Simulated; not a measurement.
# RbHg2O3: a trial structure relaxed, part 2 of 2

Aim: relax RbHg2O3 from this start, ZrCo3B2 type (P6/mmm, No. 191), and see where it ends.

DFT PBE, scalar-relativistic, plane waves, PAW. The steps go on from the part before.

### 4 Full relaxation

input.yaml

```yaml
crystal:
  lattice:
    - [6.0926772442, 0.0, 0.0]
    - [-3.0463386221, 5.2764132706, 0.0]
    - [0.0, 0.0, 3.1801090233]
  atoms:
    - { symbol: Rb, position: [0.0, 0.0, 0.0] }
    - { symbol: Hg, position: [0.3333333333, 0.6666666667, 0.0] }
    - { symbol: Hg, position: [0.6666666667, 0.3333333333, 0.0] }
    - { symbol: O, position: [0.5, 0.0, 0.5] }
    - { symbol: O, position: [0.5, 0.5, 0.5] }
    - { symbol: O, position: [0.0, 0.5, 0.5] }
basis:
  ecutwfc: 420
kpoints:
  mp_grid: { grid: [6, 6, 12] }
hamiltonian:
  xc: pbe
scf:
  occupations: { method: gaussian, width: 0.1 }
output:
  forces: true
  stress: true
  eigenvalues: true
relax:
  adjacent_minimum: "off"
  f_tol: 0.01
  max_steps: 80
  cell: { stress_tol: 0.05 }
```

On the command line:

```console
> dft run input.yaml --threads 1 --pin off --max-ram 2560MiB --backend cpu --events-out ev --progress --plain --runs-dir out
```

Output, shortened:

```text
Warning: RAYON_NUM_THREADS=1 ignored (pool sized by the plan → 1); use --threads N
[...]
Pseudopotentials: kind: paw
Pseudopotential: Rb, paw, valence charge 9, recommended cutoff 420 eV (normal), Rb.paw
Pseudopotential: Hg, paw, valence charge 20, recommended cutoff 420 eV (normal), Hg.paw
Pseudopotential: O, paw, valence charge 6, recommended cutoff 420 eV (normal), O.paw
Functional definition: PBE
[...]
Crystal: 6 atoms, lattice volume = 102.233 Å³
Basis set: ecut = 420 eV, 1997 PW (Γ), exchange–correlation on 90×90×48 points (8 copies of the dense FFT grid, shifted against one another)
Bands: 41, of which v1, the nominal top of the filled ones, is band 34 counted from 1 (33 counted from 0)
Symmetry: 24 space group operations
Space group: P6/mmm (ITA 191), of the structure as read, at distance tolerance 4.7e-5 Å
k-points: 49 of 432
[...]
--- Band table (eV; the first three rows and the last of 49) ---
[...]
--- Relaxed structure (3 steps of the walk, 3 accepted, 1 SCFs on fresh bases) ---
  F+E_penalty+E_count = -32590.78426819 eV   max|allowed force component| = 7.401e-17 eV/Å   (the final SCF, on the basis selected at the relaxed cell)
  cell:  # Å, volume = 102.1153 Å³
    - [6.090891988191435, 0.0, 9.622384174643137e-20]
    - [-3.0454459940957177, 5.27486719348089, -4.811192087321583e-20]
    - [5.0224604903186185e-20, -8.732291816681258e-35, 3.1783265501380185]
  atoms:
    - { symbol: Rb, position: [6.170385527082869e-36, 4.6576466438430486e-36, 2.628548542812693e-38] }
    - { symbol: Hg, position: [0.33333333333333326, 0.6666666666666666, 8.944479406925689e-36] }
    - { symbol: Hg, position: [0.6666666666666667, 0.33333333333333326, -9.027796614315168e-36] }
    - { symbol: O, position: [0.49999999999999994, 3.136782433608585e-36, 0.49999999999999994] }
    - { symbol: O, position: [0.4999999999999999, 0.4999999999999999, 0.49999999999999994] }
    - { symbol: O, position: [-2.775969854253359e-17, 0.4999999999999999, 0.49999999999999994] }
```

Wall time 46 s (1 thread of Intel Xeon Platinum 8375C at 2.90GHz (Ice Lake), shared host); peak memory 0.53 GiB.

Relaxation path:

```csv
step,E - E(step 1) (eV/cell),largest force component (eV/Å),pressure (GPa),volume (Å³)
1,0.0000,0.0000,-0.10,102.23
2,-0.0003,0.0000,0.02,102.10
3,-0.0003,0.0000,0.00,102.12
4,-0.0001,0.0000,0.00,102.12
```

Step 1 is the start. Step 4 repeats the geometry before it on a plane-wave basis chosen anew for that cell, so its energy need not be comparable with the rows above.

|  | before | after | change |
| --- | --- | --- | --- |
| a (Å) | 6.093 | 6.091 | 0.0 % |
| b (Å) | 6.093 | 6.091 | 0.0 % |
| c (Å) | 3.180 | 3.178 | -0.1 % |
| volume (Å³/atom) | 17.04 | 17.02 | -0.1 % |
| shortest distance (Å) | 2.371 | 2.370 | 0.0 % |
| space group (0.01 Å) | P6/mmm | P6/mmm | same |

Forces and stress were held to the start's 24 operations: a distortion of lower symmetry was not tested.

### 5 Results

This closing draws on all 2 parts. Changes of volume or cell count from the first structure of part 1.

Formation energies count from the elements, computed with the same settings in runs not shown here.

```
                          quantity                                                                       value
                              cell  a = 6.091 Å, b = 6.091 Å, c = 3.178 Å, α = 90.00°, β = 90.00°, γ = 120.00°
                       space group                                                            P6/mmm (No. 191)
                            volume                                                               17.02 Å³/atom
                   gap on the mesh                                                                none (metal)
formation energy from the elements                                                              -0.272 eV/atom
```

What this shows: The space group stayed P6/mmm, and from the first guess the volume went from 18.66 to 17.02 Å³/atom. With -0.27 eV/atom it lies under the elements, which doesn't yet make it stable against other compounds of them. Spin-orbit coupling is left out for Hg. The final runs have no spin polarisation, so a magnetic state may lie lower.
